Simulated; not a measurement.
# Y4InB: a trial structure relaxed, part 2 of 3

Aim: relax a trial structure of Y4InB and see where it ends.

DFT PBE, scalar-relativistic, plane waves, PAW.

### Step 3. A loose first relaxation

Input file input.yaml:

```yaml
crystal:
  lattice:
    - [5.346, 0.0, 0.0]
    - [0.0, 5.346, 0.0]
    - [0.0, 0.0, 7.84948974]
  atoms:
    - { symbol: "Y", position: [0.0, 0.0, 0.6560286] }
    - { symbol: "Y", position: [0.5, 0.0, 0.0] }
    - { symbol: "Y", position: [0.0, 0.5, 0.0] }
    - { symbol: "Y", position: [0.0, 0.0, 0.3439714] }
    - { symbol: In, position: [0.5, 0.5, 0.5] }
    - { symbol: B, position: [0.0, 0.0, 0.0] }
basis:
  ecutwfc: 420
kpoints:
  mp_grid: { grid: [4, 4, 2] }
hamiltonian:
  xc: pbe
scf:
  occupations: { method: gaussian, width: 0.1 }
  lower_state_search: "off"
output:
  forces: true
  stress: true
  eigenvalues: true
relax:
  adjacent_minimum: "off"
  f_tol: 0.04
  max_steps: 70
  cell: { stress_tol: 0.4 }
```

The run is started by

```
$ dft run input.yaml --threads 1 --pin off --max-ram 2560MiB --backend cpu --events-out ev --progress --plain --runs-dir out
```

The program printed:

```text
Warning: RAYON_NUM_THREADS=1 ignored (pool sized by the plan → 1); use --threads N
Engine: dft, aarch64-unknown-linux-gnu
Pseudopotentials: kind: paw
Pseudopotential: Y, paw, valence charge 11, recommended cutoff 420 eV (normal), Y.paw
Pseudopotential: In, paw, valence charge 13, recommended cutoff 420 eV (normal), In.paw
Pseudopotential: B, paw, valence charge 3, recommended cutoff 420 eV (normal), B.paw
Functional definition: PBE
  parameter kappa = 0.804
  parameter beta = 0.06672455060314922
  exchange = pbe_x(kappa = kappa, mu = beta*pi^2/3)
  correlation = pbe_c(beta = beta)
Crystal: 6 atoms, lattice volume = 224.336 Å³
Basis set: ecut = 420 eV, 4355 PW (Γ), exchange–correlation on 72×72×108 points (8 copies of the dense FFT grid, shifted against one another)
Bands: 36, of which v1, the nominal top of the filled ones, is band 30 counted from 1 (29 counted from 0)
Symmetry: 16 space group operations
Space group: P4/mmm (ITA 123), of the structure as read, at distance tolerance 6.1e-5 Å
k-points: 12 of 32
Non-local potential: Y, projectors of the file, l = 0: 3, l = 1: 2, l = 2: 2, l = 3: 1
Non-local potential: In, projectors of the file, l = 0: 2, l = 1: 2, l = 2: 2, l = 3: 2
Non-local potential: B, projectors of the file, l = 0: 2, l = 1: 2, l = 2: 1
PAW form: soft (Blöchl's): semilocal exchange-correlation on the pseudo side does not see the compensation charge
PAW one-centre angular grid: Y, 590 points (default); XC on 64 Gauss nodes
PAW one-centre angular grid: In, 590 points (default); XC on 64 Gauss nodes
PAW one-centre angular grid: B, 110 points (default); XC on 64 Gauss nodes
Initial density: superposition of atomic densities (neutral atoms: chi_scale 0, normalization atom), corrected by the library's trained network
Initial wavefunctions: pseudopotential atomic-orbital guess
Functional: x = pbe(κ = 0.804, μ = 0.2195149727645171), c = pbe(β = 0.06672455060314922)
SCF iter   1: F=—  HF=-21144.793911 eV  |F-HF|=—  |Δ(HF+E_count)|=         —  Δρ=3.91e-3  dr2=1.13e-1  ethr=1.77e-3  ⟨swp⟩=6.7  Hψ=1635  notcnv=0
preconditioner: auto → Kerker (q_TF=auto, 2.190 Å⁻¹)  [metal: Δε(μ)=0.023 eV  Ē_g=2.833 eV  σ=0.100 eV  W_gap=0.13  n_scr=36 (ndim 8)  ℏωp=10.5 eV  f_vac=0.000  D(μ)=6.76/eV (n_scr^D=44)]
SCF iter   2: F=—  HF=-21144.792956 eV  |F-HF|=—  |Δ(HF+E_count)|=   9.55e-4  Δρ=2.21e-3  dr2=2.52e-2  ethr=1.89e-4  ⟨swp⟩=1.2  Hψ=530  notcnv=0
SCF iter   3: F=—  HF=-21144.793435 eV  |F-HF|=—  |Δ(HF+E_count)|=   4.78e-4  Δρ=9.98e-4  dr2=5.63e-3  ethr=4.19e-5  ⟨swp⟩=2.0  Hψ=497  notcnv=0
SCF iter   4: F=—  HF=-21144.793686 eV  |F-HF|=—  |Δ(HF+E_count)|=   2.51e-4  Δρ=2.43e-4  dr2=3.09e-4  ethr=9.39e-6  ⟨swp⟩=2.0  Hψ=524  notcnv=0
SCF iter   5: F=—  HF=-21144.793728 eV  |F-HF|=—  |Δ(HF+E_count)|=   4.24e-5  Δρ=8.98e-5  dr2=3.10e-5  ethr=5.16e-7  ⟨swp⟩=2.0  Hψ=528  notcnv=0
SCF iter   6: F=—  HF=-21144.793802 eV  |F-HF|=—  |Δ(HF+E_count)|=   7.36e-5  Δρ=3.01e-5  dr2=4.05e-6  ethr=5.16e-8  ⟨swp⟩=2.0  Hψ=597  notcnv=0
SCF iter   7: F=—  HF=-21144.793802 eV  |F-HF|=—  |Δ(HF+E_count)|=   5.13e-7  Δρ=8.14e-6  dr2=2.93e-7  ethr=6.74e-9  ⟨swp⟩=2.0  Hψ=537  notcnv=0
SCF iter   8: F=-21144.793802 eV  HF=-21144.793802 eV  |F-HF|=1.15e-8  |Δ(HF+E_count)|=   5.98e-8  Δρ=3.27e-6  dr2=3.90e-8  ethr=1.67e-10  ⟨swp⟩=8.3  Hψ=1628  notcnv=0
SCF 1 converged in 8 iterations: F = -21144.793802 eV  dr2 = 3.90e-8
relax step   1: F+E_penalty+E_count = -21144.79380210 eV  Δ(F+E_penalty+E_count) = +0.000e0 eV  max|allowed force component| = 4.052e0 eV/Å  Δτ_max = 0.0000 Å  P = -5.663 GPa  Ω = 224.336 Å³  (8 SCF iters, dr2 threshold 1.00e-7 eV, accepted)
Crystal: 6 atoms, lattice volume = 205.752 Å³
Basis set: ecut = 420 eV, 4057 PW (Γ), exchange–correlation on 72×72×108 points (8 copies of the dense FFT grid, shifted against one another)
Initial density: handed on by an earlier stage of this run
Initial wavefunctions: those handed on with the density
SCF iter   1: F=—  HF=-21147.026289 eV  |F-HF|=—  |Δ(HF+E_count)|=         —  Δρ=2.25e-2  dr2=5.64e0  ethr=3.10e-3  ⟨swp⟩=7.2  Hψ=1661  notcnv=0
preconditioner: auto → Kerker (q_TF=auto, 2.222 Å⁻¹)  [metal: Δε(μ)=0.073 eV  Ē_g=7.193 eV  σ=0.100 eV  W_gap=0.38  n_scr=36 (ndim 8)  ℏωp=13.7 eV  f_vac=0.000  D(μ)=8.29/eV (n_scr^D=58)]
SCF iter   2: F=—  HF=-21146.383876 eV  |F-HF|=—  |Δ(HF+E_count)|=   6.42e-1  Δρ=8.73e-3  dr2=8.54e-1  ethr=3.10e-3  ⟨swp⟩=2.6  Hψ=706  notcnv=0  defer=6
SCF iter   3: F=—  HF=-21146.285149 eV  |F-HF|=—  |Δ(HF+E_count)|=   9.87e-2  Δρ=2.83e-3  dr2=3.41e-2  ethr=1.42e-3  ⟨swp⟩=2.2  Hψ=565  notcnv=0  defer=6
SCF iter   4: F=—  HF=-21146.279487 eV  |F-HF|=—  |Δ(HF+E_count)|=   5.66e-3  Δρ=1.01e-3  dr2=1.27e-2  ethr=5.69e-5  ⟨swp⟩=2.1  Hψ=714  notcnv=0  defer=6
SCF iter   5: F=—  HF=-21146.278330 eV  |F-HF|=—  |Δ(HF+E_count)|=   1.16e-3  Δρ=3.08e-4  dr2=4.24e-4  ethr=2.12e-5  ⟨swp⟩=2.0  Hψ=466  notcnv=0  defer=6
SCF iter   6: F=—  HF=-21146.278468 eV  |F-HF|=—  |Δ(HF+E_count)|=   1.38e-4  Δρ=1.48e-4  dr2=2.28e-4  ethr=7.07e-7  ⟨swp⟩=2.0  Hψ=563  notcnv=0  defer=6
SCF iter   7: F=—  HF=-21146.278448 eV  |F-HF|=—  |Δ(HF+E_count)|=   1.98e-5  Δρ=3.79e-5  dr2=9.40e-6  ethr=3.79e-7  ⟨swp⟩=1.8  Hψ=477  notcnv=0  defer=6
SCF iter   8: F=-21146.278448 eV  HF=-21146.278448 eV  |F-HF|=1.59e-8  |Δ(HF+E_count)|=   5.34e-7  Δρ=8.28e-6  dr2=2.83e-7  ethr=1.00e-9  ⟨swp⟩=7.8  Hψ=2004  notcnv=0
the search or the solves at the SCF's close seem to have found levels that the self-consistency loop had missed (the run counts 1). By its estimate they hold under 1e-12 electrons; where the run keeps them, the occupations were computed again with them
SCF 2 converged in 8 iterations: F = -21146.278448 eV  dr2 = 2.83e-7
relax step   2: F+E_penalty+E_count = -21146.27844794 eV  Δ(F+E_penalty+E_count) = -1.485e0 eV  max|allowed force component| = 7.407e-1 eV/Å  Δτ_max = 0.1947 Å  P = -3.578 GPa  Ω = 205.752 Å³  energy of the carried Pulay correction = +1.834e-3 eV  (8 SCF iters, dr2 threshold 6.00e-7 eV, accepted)
Crystal: 6 atoms, lattice volume = 185.453 Å³
Basis set: ecut = 420 eV, 3637 PW (Γ), exchange–correlation on 72×72×108 points (8 copies of the dense FFT grid, shifted against one another)
SCF iter   1: F=—  HF=-21147.008291 eV  |F-HF|=—  |Δ(HF+E_count)|=         —  Δρ=1.39e-2  dr2=2.13e0  ethr=3.10e-3  ⟨swp⟩=8.2  Hψ=1936  notcnv=0
preconditioner: auto → Kerker (q_TF=auto, 2.261 Å⁻¹)  [metal: Δε(μ)=0.048 eV  Ē_g=7.246 eV  σ=0.100 eV  W_gap=0.26  n_scr=36 (ndim 8)  ℏωp=14.4 eV  f_vac=0.000  D(μ)=5.43/eV (n_scr^D=36)]
SCF iter   2: F=—  HF=-21146.761285 eV  |F-HF|=—  |Δ(HF+E_count)|=   2.47e-1  Δρ=4.90e-3  dr2=3.79e-1  ethr=3.10e-3  ⟨swp⟩=2.0  Hψ=593  notcnv=0  defer=1
preconditioner: auto → Resta (q_TF=auto, 2.261 Å⁻¹)  ε∞=5.0  [insulator: Δε(μ)=0.119 eV  Ē_g=7.240 eV  σ=0.100 eV  W_gap=0.59  n_scr=36 (ndim 8)  ℏωp=14.4 eV  f_vac=0.000  D(μ)=4.53/eV (n_scr^D=36)  ε∞_Penn≈5.0]
SCF iter   3: F=—  HF=-21146.706841 eV  |F-HF|=—  |Δ(HF+E_count)|=   5.44e-2  Δρ=1.41e-3  dr2=1.02e-2  ethr=6.31e-4  ⟨swp⟩=2.1  Hψ=567  notcnv=0  defer=7
SCF iter   4: F=—  HF=-21146.705096 eV  |F-HF|=—  |Δ(HF+E_count)|=   1.75e-3  Δρ=6.67e-4  dr2=2.82e-3  ethr=1.70e-5  ⟨swp⟩=2.1  Hψ=644  notcnv=0  defer=6
SCF iter   5: F=—  HF=-21146.704721 eV  |F-HF|=—  |Δ(HF+E_count)|=   3.75e-4  Δρ=2.35e-4  dr2=1.63e-4  ethr=4.70e-6  ⟨swp⟩=2.0  Hψ=505  notcnv=0  defer=6
SCF iter   6: F=—  HF=-21146.704837 eV  |F-HF|=—  |Δ(HF+E_count)|=   1.16e-4  Δρ=4.89e-5  dr2=7.67e-6  ethr=2.72e-7  ⟨swp⟩=2.0  Hψ=519  notcnv=0  defer=6
SCF iter   7: F=-21146.704836 eV  HF=-21146.704836 eV  |F-HF|=1.47e-7  |Δ(HF+E_count)|=   6.84e-7  Δρ=1.39e-5  dr2=3.95e-7  ethr=1.00e-9  ⟨swp⟩=6.3  Hψ=2086  notcnv=0
SCF 3 converged in 7 iterations: F = -21146.704836 eV  dr2 = 3.95e-7
relax step   3: F+E_penalty+E_count = -21146.70483611 eV  Δ(F+E_penalty+E_count) = -4.264e-1 eV  max|allowed force component| = 2.012e-1 eV/Å  Δτ_max = 0.0411 Å  P = +0.380 GPa  Ω = 185.453 Å³  energy of the carried Pulay correction = +4.028e-3 eV  (7 SCF iters, dr2 threshold 6.00e-7 eV, accepted)
Crystal: 6 atoms, lattice volume = 184.685 Å³
Basis set: ecut = 420 eV, 3639 PW (Γ), exchange–correlation on 72×72×108 points (8 copies of the dense FFT grid, shifted against one another)
iter 1 solved again at ethr=4.90e-5 eV; its pass at ethr=3.10e-3 eV (dr2=2.94e-2 eV) is discarded
SCF iter   1: F=—  HF=-21146.761465 eV  |F-HF|=—  |Δ(HF+E_count)|=         —  Δρ=2.42e-3  dr2=2.95e-2  ethr=4.90e-5  ⟨swp⟩=1.3  Hψ=2138  notcnv=0
preconditioner: auto → Kerker (q_TF=auto, 2.262 Å⁻¹)  [metal: Δε(μ)=0.091 eV  Ē_g=7.362 eV  σ=0.100 eV  W_gap=0.48  n_scr=36 (ndim 8)  ℏωp=14.5 eV  f_vac=0.000  D(μ)=3.47/eV (n_scr^D=20)]
SCF iter   2: F=—  HF=-21146.756576 eV  |F-HF|=—  |Δ(HF+E_count)|=   4.89e-3  Δρ=1.25e-3  dr2=6.11e-3  ethr=4.90e-5  ⟨swp⟩=2.0  Hψ=471  notcnv=0
SCF iter   3: F=—  HF=-21146.755340 eV  |F-HF|=—  |Δ(HF+E_count)|=   1.24e-3  Δρ=3.41e-4  dr2=6.53e-4  ethr=1.02e-5  ⟨swp⟩=2.0  Hψ=540  notcnv=0
SCF iter   4: F=—  HF=-21146.755287 eV  |F-HF|=—  |Δ(HF+E_count)|=   5.23e-5  Δρ=1.46e-4  dr2=8.61e-5  ethr=1.09e-6  ⟨swp⟩=2.0  Hψ=504  notcnv=0
SCF iter   5: F=—  HF=-21146.755406 eV  |F-HF|=—  |Δ(HF+E_count)|=   1.18e-4  Δρ=4.43e-5  dr2=8.59e-6  ethr=1.43e-7  ⟨swp⟩=2.0  Hψ=533  notcnv=0
SCF iter   6: F=—  HF=-21146.755405 eV  |F-HF|=—  |Δ(HF+E_count)|=   7.89e-7  Δρ=1.32e-5  dr2=7.42e-7  ethr=1.43e-8  ⟨swp⟩=2.0  Hψ=516  notcnv=0
SCF iter   7: F=-21146.755405 eV  HF=-21146.755405 eV  |F-HF|=8.00e-9  |Δ(HF+E_count)|=   1.60e-8  Δρ=3.06e-6  dr2=3.42e-8  ethr=1.00e-9  ⟨swp⟩=6.0  Hψ=1610  notcnv=0
SCF 4 converged in 7 iterations: F = -21146.755405 eV  dr2 = 3.42e-8
relax step   4: F+E_penalty+E_count = -21146.75540489 eV  Δ(F+E_penalty+E_count) = -5.057e-2 eV  max|allowed force component| = 4.277e-3 eV/Å  Δτ_max = 0.0080 Å  P = +0.357 GPa  Ω = 184.685 Å³  energy of the carried Pulay correction = +4.115e-3 eV  (7 SCF iters, dr2 threshold 6.00e-7 eV, accepted)
Crystal: 6 atoms, lattice volume = 186.088 Å³
Basis set: ecut = 420 eV, 3663 PW (Γ), exchange–correlation on 72×72×108 points (8 copies of the dense FFT grid, shifted against one another)
iter 1 solved again at ethr=1.45e-5 eV; its pass at ethr=3.10e-3 eV (dr2=8.70e-3 eV) is discarded
SCF iter   1: F=—  HF=-21146.762133 eV  |F-HF|=—  |Δ(HF+E_count)|=         —  Δρ=1.17e-3  dr2=9.04e-3  ethr=1.45e-5  ⟨swp⟩=2.0  Hψ=2055  notcnv=0
preconditioner: auto → Resta (q_TF=auto, 2.259 Å⁻¹)  ε∞=4.8  [insulator: Δε(μ)=0.108 eV  Ē_g=7.351 eV  σ=0.100 eV  W_gap=0.55  n_scr=36 (ndim 8)  ℏωp=14.4 eV  f_vac=0.000  D(μ)=3.59/eV (n_scr^D=20)  ε∞_Penn≈4.8]
SCF iter   2: F=—  HF=-21146.760345 eV  |F-HF|=—  |Δ(HF+E_count)|=   1.79e-3  Δρ=4.77e-4  dr2=8.04e-4  ethr=1.45e-5  ⟨swp⟩=2.0  Hψ=541  notcnv=0
preconditioner: auto → Kerker (q_TF=auto, 2.259 Å⁻¹)  [metal: Δε(μ)=0.087 eV  Ē_g=7.338 eV  σ=0.100 eV  W_gap=0.46  n_scr=36 (ndim 8)  ℏωp=14.4 eV  f_vac=0.000  D(μ)=3.67/eV (n_scr^D=20)]
SCF iter   3: F=—  HF=-21146.760195 eV  |F-HF|=—  |Δ(HF+E_count)|=   1.50e-4  Δρ=2.30e-4  dr2=1.74e-4  ethr=1.34e-6  ⟨swp⟩=2.0  Hψ=498  notcnv=0
SCF iter   4: F=—  HF=-21146.760295 eV  |F-HF|=—  |Δ(HF+E_count)|=   1.00e-4  Δρ=5.64e-5  dr2=7.70e-6  ethr=2.90e-7  ⟨swp⟩=2.0  Hψ=518  notcnv=0
SCF iter   5: F=—  HF=-21146.760296 eV  |F-HF|=—  |Δ(HF+E_count)|=   6.65e-7  Δρ=1.60e-5  dr2=7.24e-7  ethr=1.28e-8  ⟨swp⟩=2.1  Hψ=742  notcnv=0
SCF iter   6: F=-21146.760296 eV  HF=-21146.760296 eV  |F-HF|=1.96e-8  |Δ(HF+E_count)|=   2.30e-8  Δρ=4.19e-6  dr2=5.16e-8  ethr=1.00e-9  ⟨swp⟩=5.8  Hψ=1631  notcnv=0
SCF 5 converged in 6 iterations: F = -21146.760296 eV  dr2 = 5.16e-8
relax step   5: F+E_penalty+E_count = -21146.76029578 eV  Δ(F+E_penalty+E_count) = -4.891e-3 eV  max|allowed force component| = 4.537e-2 eV/Å  Δτ_max = 0.0023 Å  P = +0.065 GPa  Ω = 186.088 Å³  energy of the carried Pulay correction = +3.956e-3 eV  (6 SCF iters, dr2 threshold 6.00e-7 eV, accepted)
Crystal: 6 atoms, lattice volume = 186.666 Å³
Basis set: ecut = 420 eV, 3671 PW (Γ), exchange–correlation on 72×72×108 points (8 copies of the dense FFT grid, shifted against one another)
iter 1 solved again at ethr=4.95e-6 eV; its pass at ethr=3.10e-3 eV (dr2=2.97e-3 eV) is discarded
SCF iter   1: F=—  HF=-21146.761098 eV  |F-HF|=—  |Δ(HF+E_count)|=         —  Δρ=6.55e-4  dr2=3.27e-3  ethr=4.95e-6  ⟨swp⟩=2.1  Hψ=2027  notcnv=0
preconditioner: auto → Kerker (q_TF=auto, 2.258 Å⁻¹)  [metal: Δε(μ)=0.088 eV  Ē_g=7.332 eV  σ=0.100 eV  W_gap=0.45  n_scr=36 (ndim 8)  ℏωp=14.4 eV  f_vac=0.000  D(μ)=3.67/eV (n_scr^D=20)]
SCF iter   2: F=—  HF=-21146.760727 eV  |F-HF|=—  |Δ(HF+E_count)|=   3.71e-4  Δρ=3.19e-4  dr2=5.28e-4  ethr=4.95e-6  ⟨swp⟩=1.8  Hψ=472  notcnv=0
SCF iter   3: F=—  HF=-21146.760633 eV  |F-HF|=—  |Δ(HF+E_count)|=   9.43e-5  Δρ=9.84e-5  dr2=5.13e-5  ethr=8.80e-7  ⟨swp⟩=1.9  Hψ=474  notcnv=0
SCF iter   4: F=—  HF=-21146.760755 eV  |F-HF|=—  |Δ(HF+E_count)|=   1.22e-4  Δρ=3.17e-5  dr2=4.87e-6  ethr=8.55e-8  ⟨swp⟩=2.0  Hψ=536  notcnv=0
SCF iter   5: F=—  HF=-21146.760754 eV  |F-HF|=—  |Δ(HF+E_count)|=   9.74e-7  Δρ=1.13e-5  dr2=3.56e-7  ethr=8.12e-9  ⟨swp⟩=2.0  Hψ=544  notcnv=0
SCF iter   6: F=-21146.760754 eV  HF=-21146.760754 eV  |F-HF|=3.14e-8  |Δ(HF+E_count)|=   2.71e-8  Δρ=4.31e-6  dr2=5.03e-8  ethr=2.14e-10  ⟨swp⟩=6.6  Hψ=1703  notcnv=0
SCF 6 converged in 6 iterations: F = -21146.760754 eV  dr2 = 5.03e-8
relax step   6: F+E_penalty+E_count = -21146.76075434 eV  Δ(F+E_penalty+E_count) = -4.586e-4 eV  max|allowed force component| = 2.528e-2 eV/Å  Δτ_max = 0.0080 Å  P = +0.032 GPa  Ω = 186.666 Å³  energy of the carried Pulay correction = +3.890e-3 eV  (6 SCF iters, dr2 threshold 1.29e-7 eV, accepted)
Initial wavefunctions: pseudopotential atomic-orbital guess (no wavefunctions were taken with the density)
iter 1 solved again at ethr=2.38e-7 eV; its pass at ethr=3.10e-3 eV (dr2=1.43e-4 eV) is discarded
SCF iter   1: F=—  HF=-21146.758259 eV  |F-HF|=—  |Δ(HF+E_count)|=         —  Δρ=1.26e-4  dr2=4.17e-6  ethr=2.38e-7  ⟨swp⟩=3.7  Hψ=2667  notcnv=0
preconditioner: auto → Kerker (q_TF=auto, 2.258 Å⁻¹)  [metal: Δε(μ)=0.089 eV  Ē_g=7.324 eV  σ=0.100 eV  W_gap=0.46  n_scr=36 (ndim 8)  ℏωp=14.4 eV  f_vac=0.000  D(μ)=3.68/eV (n_scr^D=20)]
SCF iter   2: F=—  HF=-21146.758404 eV  |F-HF|=—  |Δ(HF+E_count)|=   1.45e-4  Δρ=6.46e-5  dr2=1.13e-6  ethr=6.96e-9  ⟨swp⟩=2.0  Hψ=715  notcnv=0
SCF iter   3: F=—  HF=-21146.758407 eV  |F-HF|=—  |Δ(HF+E_count)|=   3.03e-6  Δρ=1.15e-5  dr2=6.77e-8  ethr=1.88e-9  ⟨swp⟩=2.0  Hψ=591  notcnv=0
SCF iter   4: F=-21146.758407 eV  HF=-21146.758407 eV  |F-HF|=7.57e-10  |Δ(HF+E_count)|=   7.71e-8  Δρ=9.05e-7  dr2=2.20e-9  ethr=6.40e-12  ⟨swp⟩=3.5  Hψ=1790  notcnv=0
SCF 7 converged in 4 iterations: F = -21146.758407 eV  dr2 = 2.20e-9
relax step   7: F+E_penalty+E_count = -21146.75840694 eV  Δ(F+E_penalty+E_count) = +2.347e-3 eV  max|allowed force component| = 2.558e-2 eV/Å  Δτ_max = 0.0000 Å  P = +0.022 GPa  Ω = 186.666 Å³  stress off target by 5.11e-2 GPa  SCF on the basis re-selected at this cell (its energy is not comparable with the rows above)  (4 SCF iters)
basis re-selected at this cell: Δ(F+E_penalty+E_count) = +2.347e-3 eV, ΔP = -0.011 GPa vs the last step (what re-selecting the basis moved, of the pressure what is left beyond the Pulay correction that the steps carried, after the strain that the cell walked since its last selection, with what the two solves' SCF thresholds leave and, on support functions, any second-order correction that the steps lacked; it is no measure of the basis error at this ecutwfc). This SCF's stress stands 5.11e-2 GPa from its target on what of the cell is left free (relax.cell.stress_tol is 4.00e-1 GPa) and its largest allowed force component is 2.56e-2 eV/Å (relax.f_tol is 4.00e-2 eV/Å): within both
SCF converged after 4 iterations
Free energy (F): -21146.758407 eV
Harris-Foulkes:  -21146.758407 eV  (|F-HF|=7.57e-10)
Internal energy: -21146.739985 eV  (E = F + TS)
E sigma→0 (E₀):  -21146.749196 eV
Entropy (-TS):   -0.018422 eV (-3.070 meV/atom)
Fermi energy:    8.019939 eV
--- Per-component energies (eV) ---
  E_band       = -591.944830
  E_kinetic    = 1509.693382
  E_local      = -4153.046995  (includes V_loc(G=0)·N_el)
  E_nonlocal   = 580.063367
  E_hartree    = 1459.660530
  E_xc         = -938.700411
  E_vxc        = -930.883923  (∫ρ·V_xc dr)
  E_paw        = -15533.779335  (= ΣΔE_a)
  E_vpaw       = -517.093490  (= ΣTr[D̂ρ^β])
  E_aug_tail   = 0.000035  (compensation charges beyond the density's cutoff)
  E_ewald      = -4070.630559
  E_smearing   = -0.018422  (= −TS)
  E_closure    = -0.000000  (closes the sum)
  Σ components = -21146.758407   (vs F -21146.758407, Δ=0.00e0)
--- Forces (eV/Å), atoms counted from 1 ---
  atom   1  Y     -0.00000000     0.00000000    -0.02558248
  atom   2  Y     -0.00000000     0.00000000     0.00000000
  atom   3  Y     -0.00000000     0.00000000     0.00000000
  atom   4  Y      0.00000000     0.00000000     0.02558248
  atom   5  In     0.00000000    -0.00000000     0.00000000
  atom   6  B     -0.00000000     0.00000000     0.00000000
  max |Σ_I F_I| component: 3.47e-18 eV/Å
--- Stress (GPa, compression-positive) ---
        0.006777      -0.000000       0.000000
       -0.000000       0.006777      -0.000000
        0.000000      -0.000000       0.051147
  P = ⅓ Tr σ = 0.0216 GPa (0.216 kbar)
--- Band table (eV; the first three rows and the last of 12) ---
  k-point 0: bands = ["-35.1196", "-35.0157", "-34.4298", "-34.3533", "-15.4912", "-15.1672", "-15.1672", "-15.0419", "-15.0419", "-14.8655", "-14.6283", "-14.6283", "-14.5211", "-14.4649", "-14.1992", "-14.1992", "-6.1809", "-6.1809", "-6.1800", "-6.1789", "-6.1612", "0.7804", "2.5422", "5.9077", "6.3128", "7.4962", "7.4962", "7.5480", "7.5674", "7.7618", "7.9600", "7.9600", "8.4105", "8.8019", "8.8019", "9.0884"]
  k-point 1: bands = ["-35.1181", "-35.0175", "-34.4295", "-34.3533", "-15.5220", "-15.1420", "-15.1420", "-15.0729", "-15.0729", "-14.7160", "-14.6235", "-14.6235", "-14.5861", "-14.5211", "-14.1980", "-14.1980", "-6.1809", "-6.1809", "-6.1800", "-6.1789", "-6.1612", "0.9576", "2.4705", "5.2303", "6.2344", "7.3955", "7.4783", "7.4783", "7.7904", "8.0487", "8.0487", "8.1408", "8.1701", "8.5665", "8.5665", "8.8427"]
  k-point 2: bands = ["-35.1191", "-35.0156", "-34.4189", "-34.3647", "-15.5052", "-15.1639", "-15.1607", "-15.0711", "-15.0414", "-14.8284", "-14.5821", "-14.5779", "-14.5227", "-14.4749", "-14.2597", "-14.2567", "-6.1831", "-6.1815", "-6.1803", "-6.1778", "-6.1565", "1.2061", "2.8430", "6.0766", "6.1417", "6.5207", "7.0417", "7.1211", "7.2816", "8.1475", "8.1917", "8.3425", "8.5757", "8.6336", "8.8423", "9.3520"]
  k-point 11: bands = ["-35.1175", "-35.0153", "-34.3921", "-34.3921", "-15.4853", "-15.1877", "-15.1877", "-15.0512", "-15.0512", "-14.9705", "-14.7443", "-14.5331", "-14.5331", "-14.4182", "-14.2559", "-14.0598", "-6.1851", "-6.1834", "-6.1834", "-6.1731", "-6.1441", "3.1317", "3.5807", "4.9580", "4.9580", "4.9908", "6.5666", "6.5666", "7.1771", "8.1550", "8.5051", "8.5051", "8.8159", "8.8159", "9.3570", "9.6329"]
--- Relaxed structure (6 steps of the walk, 6 accepted, 1 SCFs on fresh bases) ---
  F+E_penalty+E_count = -21146.75840694 eV   max|allowed force component| = 2.558e-2 eV/Å   (the final SCF, on the basis selected at the relaxed cell)
  cell:  # Å, volume = 186.6663 Å³
    - [4.856021970655496, -1.3555836291344945e-33, 0.0]
    - [-1.3555836291344945e-33, 4.856021970655496, 0.0]
    - [0.0, 0.0, 7.9159777371773155]
  atoms:
    - { symbol: Y, position: [-3.4243107663310427e-35, -4.7201543953707016e-36, 0.6863641047416472] }
    - { symbol: Y, position: [0.5, -3.0543210242839716e-35, 1.473321649717669e-19] }
    - { symbol: Y, position: [4.993864714843876e-34, 0.5, 1.473321649717669e-19] }
    - { symbol: Y, position: [-4.803416746195874e-35, -1.4852361594377628e-35, 0.31363589525835317] }
    - { symbol: In, position: [0.5, 0.5, 0.5000000000000001] }
    - { symbol: B, position: [-2.924736661380007e-34, -3.121165446777422e-35, 1.473321649717669e-19] }
```

It took 84 s on 1 thread of Arm Neoverse N1, shared host; peak memory 0.47 GiB.

Relaxation path:

```csv
step,E - E(step 1) (eV/cell),largest force component (eV/Å),pressure (GPa),volume (Å³)
1,0.0000,4.0522,-5.66,224.34
2,-1.4846,0.7407,-3.58,205.75
3,-1.9110,0.2012,0.38,185.45
4,-1.9616,0.0043,0.36,184.68
5,-1.9665,0.0454,0.07,186.09
6,-1.9670,0.0253,0.03,186.67
7,-1.9646,0.0256,0.02,186.67
```

Step 1 is the start. Step 7 repeats the geometry before it on a plane-wave basis chosen anew for that cell, so its energy need not be comparable with the rows above.

|  | before | after | change |
| --- | --- | --- | --- |
| a (Å) | 5.346 | 4.856 | -9.2 % |
| b (Å) | 5.346 | 4.856 | -9.2 % |
| c (Å) | 7.849 | 7.916 | +0.8 % |
| volume (Å³/atom) | 37.39 | 31.11 | -16.8 % |
| shortest distance (Å) | 2.449 | 2.428 | -0.9 % |
| space group (0.01 Å) | P4/mmm | P4/mmm | same |

The run keeps the 16 symmetry operations of the start, so it could not have lowered the symmetry.

(Part 2 of 3 ends here.)
